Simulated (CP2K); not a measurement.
**AlSi2NH7F (SMILES [NH2][AlH][SiH](F)[SiH3]): AM1**

Aim: the energy change on altering one bond length of AlSi2NH7F at AM1, from 2 runs. 

The calculation is run with CP2K 2026.2.

7 further runs of the same task are left out: 2 that didn't finish, 5 set aside as unsound or not needed.

## Step 1: The molecule

AlSi2NH7F: 12 atoms, total charge 0, spin state singlet. SMILES: `[NH2][AlH][SiH](F)[SiH3]`. Geometry: a rough force-field guess. This is one conformer, not always the lowest.

Bond lengths: N1–Al2 1.851 Å, Al2–Si3 2.329 Å, Si3–F4 1.690 Å, Si3–Si5 2.255 Å, N1–H6 1.096 Å, N1–H7 1.074 Å, Al2–H8 1.562 Å, Si3–H9 1.509 Å, Si5–H10 1.487 Å, Si5–H11 1.443 Å, Si5–H12 1.454 Å. Some angles: N1–Al2–Si3 119.1°, Al2–Si3–F4 113.4°, Al2–Si3–Si5 109.3°, F4–Si3–Si5 107.4°, N1–Al2–H8 121.4°, Si3–Al2–H8 119.5°, Al2–N1–H6 108.7°, Al2–N1–H7 108.9°, Al2–Si3–H9 111.3°, F4–Si3–H9 106.0°.

## Step 2: A single-point energy at AM1

gas.inp reads:

```
&GLOBAL
 PROJECT_NAME gas
 RUN_TYPE ENERGY
 PRINT_LEVEL MEDIUM
&END GLOBAL

&FORCE_EVAL
 METHOD QS
 &DFT
  &QS
   METHOD AM1
   EPS_DEFAULT 1.0E-10
   &SE
    &COULOMB
     CUTOFF [angstrom] 50
     RC_RANGE [angstrom] 0
    &END COULOMB
    &EXCHANGE
     CUTOFF [angstrom] 50
     RC_RANGE [angstrom] 0
    &END EXCHANGE
   &END SE
  &END QS
  &POISSON
   PERIODIC NONE
   POISSON_SOLVER ANALYTIC
  &END POISSON
  &SCF
   SCF_GUESS ATOMIC
   EPS_SCF 1.0E-07
   MAX_SCF 150
   ADDED_MOS 2
   &DIAGONALIZATION
    ALGORITHM STANDARD
   &END DIAGONALIZATION
   &MIXING
    METHOD DIRECT_P_MIXING
    ALPHA 0.4
   &END MIXING
  &END SCF
  &PRINT
   &MOMENTS
    PERIODIC F
    REFERENCE COM
    MAX_MOMENT 1
   &END MOMENTS
   &MO ON
    ENERGIES T
    OCCUPATION_NUMBERS T
    NDIGITS 6
    &EACH
     QS_SCF 0
    &END EACH
    ADD_LAST NUMERIC
   &END MO
   &HIRSHFELD OFF
   &END HIRSHFELD
  &END PRINT
 &END DFT
 &SUBSYS
  &CELL
   ABC 18.6 15.6 15.5
   PERIODIC NONE
  &END CELL
  &COORD
   UNIT bohr
   N     -4.5311853     0.4025117    -1.7209736
   Al    -2.7741180    -1.6126923     0.5349815
   Si     1.1230642    -0.2373496     2.0465734
   F      0.9529889     2.5012415     3.6809975
   Si     3.7643344     0.3987322    -1.2366368
   H     -6.3039374     1.0038225    -0.8331802
   H     -3.5317092     2.1542878    -1.9547327
   H     -3.8062864    -4.2498051     1.3685397
   H      2.2744744    -2.1455950     3.8244277
   H      6.2340175     1.2925727    -0.2356488
   H      4.0593207    -1.9624806    -2.5694606
   H      2.6845449     2.3502524    -2.8404473
  &END COORD
  &TOPOLOGY
   &CENTER_COORDINATES
   &END CENTER_COORDINATES
  &END TOPOLOGY
 &END SUBSYS
&END FORCE_EVAL
```

Launch:

```sh
$ OMP_NUM_THREADS=1 cp2k.psmp -i gas.inp -o gas.out
```

The program printed:

```text
CP2K| version string:                                       CP2K version 2026.2
[...]
 GLOBAL| Method name                                                        CP2K
[...]
 GLOBAL| Run type                                                         ENERGY
[...]
                             - Atoms:                                         12
[...]
                             - Spherical basis functions:                     27
[...]
 Number of electrons:                                                         30
[...]
     1 P_Mix/Diag. 0.40E+00    0.0     0.77067286       -31.3855147453 -3.14E+01
[...]
    25 DIIS/Diag.  0.79E-07    0.0     0.00000005       -36.9584421475 -8.53E-14
  *** SCF run converged in    25 steps ***
  Core-core repulsion energy [eV]:                           1758.16679064052300
  Core Hamiltonian energy [eV]:                             -1609.60780720403909
  Two-electron integral energy [eV]:                        -2308.49867890306450
  Electronic energy [eV]:                                   -2763.85714665557134
  Total energy [eV]:                                        -1005.69035601504822
  Atomic reference energy [eV]:                              1003.27988206060456
  Heat of formation [kcal/mol]:                               -55.58685432813028
[...]
 SE_DIPOLE| Moment [Debye]          0.62556317       0.10234757      -0.02424626
 SE_DIPOLE| Derivative [a.u.]       0.00000000       0.00000000       0.00000000
 ENERGY| Total FORCE_EVAL ( QS ) energy [hartree]            -36.958442147466812
[...]
```

It took 1 s on 1 thread of Intel Xeon 6975P-C (Granite Rapids), shared host; peak memory 0.18 GiB.

## Step 3: The distorted shape, same level

qs.inp reads:

```
&GLOBAL
 PROJECT_NAME qs
 RUN_TYPE ENERGY
 PRINT_LEVEL MEDIUM
&END GLOBAL

&FORCE_EVAL
 METHOD QS
 &DFT
  &QS
   METHOD AM1
   EPS_DEFAULT 1.0E-10
   &SE
    &COULOMB
     CUTOFF [angstrom] 50
     RC_RANGE [angstrom] 0
    &END COULOMB
    &EXCHANGE
     CUTOFF [angstrom] 50
     RC_RANGE [angstrom] 0
    &END EXCHANGE
   &END SE
  &END QS
  &POISSON
   PERIODIC NONE
   POISSON_SOLVER ANALYTIC
  &END POISSON
  # SCF settings
  &SCF
   SCF_GUESS ATOMIC
   EPS_SCF 1.0E-07
   MAX_SCF 150
   ADDED_MOS 2
   &DIAGONALIZATION
    ALGORITHM STANDARD
   &END DIAGONALIZATION
   &MIXING
    METHOD DIRECT_P_MIXING
    ALPHA 0.4
   &END MIXING
  &END SCF
  &PRINT
   &MOMENTS
    PERIODIC F
    REFERENCE COM
    MAX_MOMENT 1
   &END MOMENTS
   &MO ON
    ENERGIES T
    OCCUPATION_NUMBERS T
    NDIGITS 6
    &EACH
     QS_SCF 0
    &END EACH
    ADD_LAST NUMERIC
   &END MO
   &HIRSHFELD OFF
   &END HIRSHFELD
  &END PRINT
 &END DFT
 &SUBSYS
  # box in angstrom
  &CELL
   ABC 18.6 16.1 15.8
   PERIODIC NONE
  &END CELL
  &COORD
   UNIT bohr
   N     -4.4716589    -0.5560066    -2.2930296
   Al    -2.7145916    -2.5712105    -0.0370745
   Si     1.1825906    -1.1958678     1.4745174
   F      0.9529889     2.5012415     3.6809975
   Si     3.8238608    -0.5597860    -1.8086928
   H     -6.2444110     0.0453043    -1.4052363
   H     -3.4721828     1.1957696    -2.5267887
   H     -3.7467600    -5.2083233     0.7964837
   H      2.3340007    -3.1041133     3.2523717
   H      6.2935439     0.3340544    -0.8077049
   H      4.1188471    -2.9209988    -3.1415166
   H      2.7440713     1.3917342    -3.4125033
  &END COORD
  &TOPOLOGY
   &CENTER_COORDINATES
   &END CENTER_COORDINATES
  &END TOPOLOGY
 &END SUBSYS
&END FORCE_EVAL
```

Launch:

```sh
$ OMP_NUM_THREADS=1 cp2k.psmp -i qs.inp > qs.out 2>&1
```

The program printed:

```text
CP2K| version string:                                       CP2K version 2026.2
[...]
 GLOBAL| Method name                                                        CP2K
[...]
 GLOBAL| Run type                                                         ENERGY
[...]
                             - Atoms:                                         12
[...]
                             - Spherical basis functions:                     27
[...]
 Number of electrons:                                                         30
[...]
     1 P_Mix/Diag. 0.40E+00    0.0     0.77113669       -31.5144297017 -3.15E+01
[...]
    27 DIIS/Diag.  0.44E-07    0.0     0.00000006       -36.8460722831 -4.97E-14
  *** SCF run converged in    27 steps ***
  Core-core repulsion energy [eV]:                           1667.08695094318750
  Core Hamiltonian energy [eV]:                             -1604.32181211568650
  Two-electron integral energy [eV]:                        -2130.79551065839678
  Electronic energy [eV]:                                   -2669.71956744488489
  Total energy [eV]:                                        -1002.63261650169727
  Atomic reference energy [eV]:                              1003.27988206060456
  Heat of formation [kcal/mol]:                                14.92629956372998
[...]
 SE_DIPOLE| Moment [Debye]          0.50412197       1.47397130       1.20285345
 SE_DIPOLE| Derivative [a.u.]       0.00000000       0.00000000       0.00000000
 ENERGY| Total FORCE_EVAL ( QS ) energy [hartree]            -36.846072283094252
[...]
```

It took 1 s on 1 thread of Intel Xeon 6975P-C (Granite Rapids), shared host; peak memory 0.18 GiB.

## Step 4: What came out

Level: AM1.

| quantity | value |
| --- | --- |
| first shape: total energy | -36.95844 Eh |
| first shape: dipole moment | 0.63 D |
| first shape: HOMO energy | -9.57 eV |
| first shape: LUMO energy | -1.67 eV |
| first shape: HOMO–LUMO gap | 7.90 eV |
| first shape: heat of formation | -55.6 kcal/mol |
| distorted shape: total energy | -36.84607 Eh |
| distorted shape: dipole moment | 1.97 D |
| distorted shape: HOMO energy | -9.92 eV |
| distorted shape: LUMO energy | -1.81 eV |
| distorted shape: HOMO–LUMO gap | 8.11 eV |
| distorted shape: heat of formation | 14.9 kcal/mol |
| energy change with the Si3–F4 bond stretched from 1.690 to 2.282 Å | 3.058 eV |

What this shows: With the Si3–F4 bond stretched from 1.690 to 2.282 Å the energy rises by 3.06 eV (71 kcal/mol). The first shape isn't relaxed at this level, so the change isn't measured from a minimum.
